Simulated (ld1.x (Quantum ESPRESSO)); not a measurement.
**A TM potential for Tm, from input to tests**

Do these settings give a usable potential? It is generated, then checked for transferability, scattering, ghosts and hardness.

Method: ld1.x (Quantum ESPRESSO) 7.5, PBEsol, scalar-relativistic.

**1. The atom and the settings**

The settings as typed:

| Quantity | Value |
| --- | --- |
| element | thulium (Tm, Z = 69) |
| type | norm-conserving Troullier–Martins (Kleinman–Bylander form) |
| frozen core | [Xe] |
| valence charge | 15 |
| reference configuration | 4f13 5d0 6s2 6p0 |
| partial waves | 6s (bound): rc 2.40 bohr; 5d (bound, empty): rc 3.65 bohr; 4f (bound): rc 1.05 bohr; 6p (bound, empty): rc 3.90 bohr |
| local potential | the p channel |
| core correction | a·sin(br)/r model core, default radius (core density twice the valence density) |

The nodes and maxima of the atom's own shells, from an earlier all-electron run, set the scale for the radii.

All-electron outer shells of the reference configuration (PBEsol, scalar-relativistic, ld1.x):

```json
{"shell": "5s", "level (eV)": "-53.42", "outermost node (bohr)": "0.59", "outermost maximum (bohr)": "1.10"}
{"shell": "5p", "level (eV)": "-26.94", "outermost node (bohr)": "0.64", "outermost maximum (bohr)": "1.26"}
{"shell": "6s", "level (eV)": "-3.89", "outermost node (bohr)": "1.49", "outermost maximum (bohr)": "3.33"}
{"shell": "4f", "level (eV)": "-3.14", "outermost node (bohr)": "–", "outermost maximum (bohr)": "0.50"}
{"shell": "6p", "level (eV)": "-1.10", "outermost node (bohr)": "1.84", "outermost maximum (bohr)": "4.67"}
{"shell": "5d", "level (eV)": "-0.80", "outermost node (bohr)": "0.72", "outermost maximum (bohr)": "2.10"}
```

**2. The generation run**

Contents of Tm.in:

```
 &input
   title='Tm', zed=69., rel=1, dft='PBESOL', iswitch=3,
   config='[Xe] 4f13 5d0 6s2 6p0',
   nld=4, rlderiv=4.25, eminld=-2.0, emaxld=5.0, deld=0.02
 /
 &inputp
   pseudotype=2, tm=.true., lloc=1,
   nlcc=.true.,
   file_pseudopw='Tm.UPF', file_wfcaegen='ae.wfc', file_wfcncgen='nc.wfc', file_beta='beta', file_chi='chi'
 /
4
6S  1  0   2.00   0.00  2.40  2.40  0.0
5D  3  2   0.00   0.00  3.65  3.65  0.0
4F  4  3  13.00   0.00  1.05  1.05  0.0
6P  2  1   0.00   0.00  3.90  3.90  0.0
 &test
   configts(1)='4f13 5d0 6s2 6p0'
 /
```

Launch:

```sh
$ ld1.x < Tm.in > Tm.out
```

What the program wrote to Tm.out (without the banner and most projector matrices):

```text
     Program LD1 v.7.5
     --------------------------- All-electron run ----------------------------

     Tm
     scalar relativistic calculation

     atomic number is 69.00
     dft =PBESOL   lsd =0 sic =0 latt =0  beta=0.20 tr2=1.0E-14
     Exchange-correlation= PBESOL
                           (   1   4  10   8   0   0   0)
     mesh =1269 r(mesh) = 101.07810 a.u. xmin = -7.00 dx = 0.01250
     1 Ry =  13.60569312 eV, c = 137.03599908

     n l     nl                  e(Ry)          e(Ha)          e(eV)
     1 0     1S 1( 2.00)     -4356.1639     -2178.0819    -59268.6290
     2 0     2S 1( 2.00)      -734.9716      -367.4858     -9999.7985
     2 1     2P 1( 6.00)      -648.9680      -324.4840     -8829.6601
     3 0     3S 1( 2.00)      -165.1639       -82.5819     -2247.1691
     3 1     3P 1( 6.00)      -139.1267       -69.5634     -1892.9157
     4 0     4S 1( 2.00)       -32.5141       -16.2571      -442.3770
     4 1     4P 1( 6.00)       -23.9586       -11.9793      -325.9733
     3 2     3D 1(10.00)      -106.9820       -53.4910     -1455.5644
     5 0     5S 1( 2.00)        -3.9264        -1.9632       -53.4213
     5 1     5P 1( 6.00)        -1.9798        -0.9899       -26.9362
     4 2     4D 1(10.00)       -12.6034        -6.3017      -171.4787
     4 3     4F 1(13.00)        -0.2306        -0.1153        -3.1375
     5 2     5D 1( 0.00)        -0.0590        -0.0295        -0.8029
     6 0     6S 1( 2.00)        -0.2860        -0.1430        -3.8919
     6 1     6P 1( 0.00)        -0.0808        -0.0404        -1.0987

     final scf error:  2.9E-15 reached in  34 iterations

     Etot =  -27126.386792 Ry,  -13563.193396 Ha, -369073.294223 eV

     Ekin =   29486.387552 Ry,   14743.193776 Ha,  401182.740336 eV
     Encl =  -66686.233853 Ry,  -33343.116926 Ha, -907312.433327 eV
     Eh   =   10635.161712 Ry,    5317.580856 Ha,  144698.746560 eV
     Exc  =    -561.702202 Ry,    -280.851101 Ha,   -7642.347793 eV

     normalization and overlap integrals

     s(1S/1S) =  1.000000  <r> =   0.0200  <r2> =    0.0005  r(max) =   0.0126
     s(2S/2S) =  1.000000  <r> =   0.0849  <r2> =    0.0085  r(max) =   0.0718
     s(2P/2P) =  1.000000  <r> =   0.0754  <r2> =    0.0069  r(max) =   0.0588
     s(3S/3S) =  1.000000  <r> =   0.2210  <r2> =    0.0558  r(max) =   0.2026
     s(3P/3P) =  1.000000  <r> =   0.2204  <r2> =    0.0563  r(max) =   0.2001
     s(4S/4S) =  1.000000  <r> =   0.4979  <r2> =    0.2800  r(max) =   0.4623
     s(4P/4P) =  1.000000  <r> =   0.5286  <r2> =    0.3180  r(max) =   0.4860
     s(3D/3D) =  1.000000  <r> =   0.1999  <r2> =    0.0469  r(max) =   0.1638
     s(5S/5S) =  1.000000  <r> =   1.2301  <r2> =    1.7066  r(max) =   1.0952
     s(5P/5P) =  1.000000  <r> =   1.4734  <r2> =    2.4817  r(max) =   1.2566
     s(4D/4D) =  1.000000  <r> =   0.5718  <r2> =    0.3798  r(max) =   0.4983
     s(4F/4F) =  1.000001  <r> =   0.8111  <r2> =    0.9287  r(max) =   0.4983
     s(5D/5D) =  1.000000  <r> =   3.7196  <r2> =   18.3534  r(max) =   2.0978
     s(6S/6S) =  1.000000  <r> =   3.9540  <r2> =   17.8552  r(max) =   3.3314
     s(6P/6P) =  1.000000  <r> =   5.8078  <r2> =   39.2421  r(max) =   4.6688

     ------------------------ End of All-electron run ------------------------

     --------------------- Generating NC pseudopotential ---------------------

      Generating local pot.: lloc=1, matching radius rcloc =   3.9000

      Computing core charge for nlcc:

       r > 0.64 : true rho core
       r < 0.64 : rho core = a sin(br)/r    a=  79.31  b=   3.94

      Integrated core pseudo-charge :  26.23

      Wfc   6S  rcut= 2.377  Using Troullier-Martins method

      Wfc   5D  rcut= 3.636  Using Troullier-Martins method

      Wfc   4F  rcut= 1.042  Using Troullier-Martins method

     ------------------- End of pseudopotential generation -------------------

     [... the all-electron block is printed once more ...]


     Computing logarithmic derivative in   4.25104
     Computing logarithmic derivative in   4.25104
     Computing the partial wave expansion
     R is outside the sphere for l=    0 j= 0.00
       no projector for channel:   1
     R is outside the sphere for l=    2 j= 0.00
     R is outside the sphere for l=    3 j= 0.00

     ---------------------- Testing the pseudopotential ----------------------

     Tm
     scalar relativistic calculation

     atomic number is 69.00   valence charge is 15.00
     dft =PBESOL   lsd =0 sic =0 latt =0  beta=0.20 tr2=1.0E-14
     mesh =1269 r(mesh) = 101.07810 xmin = -7.00 dx = 0.01250

     n l     nl             e AE (Ry)        e PS (Ry)    De AE-PS (Ry)
     4 3     4F   1(13.00)       -0.23060       -0.23057       -0.00003
     3 2     5D   1( 0.00)       -0.05901       -0.05901        0.00000
     1 0     6S   1( 2.00)       -0.28605       -0.28605       -0.00000
     2 1     6P   1( 0.00)       -0.08075       -0.08076        0.00000

     eps = 1.2E-15  iter = 11

     Etot =  -27126.386792 Ry,  -13563.193396 Ha, -369073.294223 eV
     Etotps =  -278.495563 Ry,    -139.247782 Ha,   -3789.125168 eV

     Ekin =     503.802433 Ry,     251.901217 Ha,    6854.581300 eV
     Encl =    -365.748096 Ry,    -182.874048 Ha,   -4976.256361 eV
     Ehrt =     208.518963 Ry,     104.259481 Ha,    2837.045018 eV
     Ecxc =    -115.984476 Ry,     -57.992238 Ha,   -1578.049193 eV
     (Ecc =     -69.610891 Ry,     -34.805446 Ha,    -947.104422 eV)
     Epseu=    -509.084386 Ry,    -254.542193 Ha,   -6926.445933 eV

     ---------------------- End of pseudopotential test ----------------------
```

Wall time 5.1 s (1 thread of Intel Xeon Platinum 8488C, shared host). This counts the later configuration tests of the new file too.

All-electron and pseudo partial waves u(r) = r·R(r), from the program's wave files:

| r (bohr) | 4f AE | 4f PS |
| --- | --- | --- |
| 0.195 | 0.4863 | 0.1497 |
| 0.390 | 1.0703 | 0.9775 |
| 0.585 | 1.1039 | 1.2535 |
| 0.780 | 0.9391 | 0.9695 |
| 0.975 | 0.7574 | 0.7575 |
| 1.170 | 0.6036 | 0.6036 |
| 1.365 | 0.4818 | 0.4818 |
| 1.560 | 0.3871 | 0.3871 |
| 1.755 | 0.3136 | 0.3136 |
| 1.950 | 0.2562 | 0.2562 |
| 2.145 | 0.2112 | 0.2112 |
| 2.340 | 0.1755 | 0.1755 |
| 2.535 | 0.1471 | 0.1471 |
| 2.730 | 0.1243 | 0.1243 |
| 2.925 | 0.1059 | 0.1059 |
| 3.120 | 0.0908 | 0.0908 |
| 3.315 | 0.0783 | 0.0783 |
| 3.510 | 0.0679 | 0.0679 |
| 3.705 | 0.0591 | 0.0591 |
| 3.900 | 0.0517 | 0.0517 |
| 4.095 | 0.0453 | 0.0453 |
| 4.290 | 0.0398 | 0.0398 |
| 4.485 | 0.0351 | 0.0351 |
| 4.680 | 0.0309 | 0.0309 |
| 4.875 | 0.0273 | 0.0273 |
| 5.070 | 0.0242 | 0.0242 |

(Part 1 of 2 ends here.)
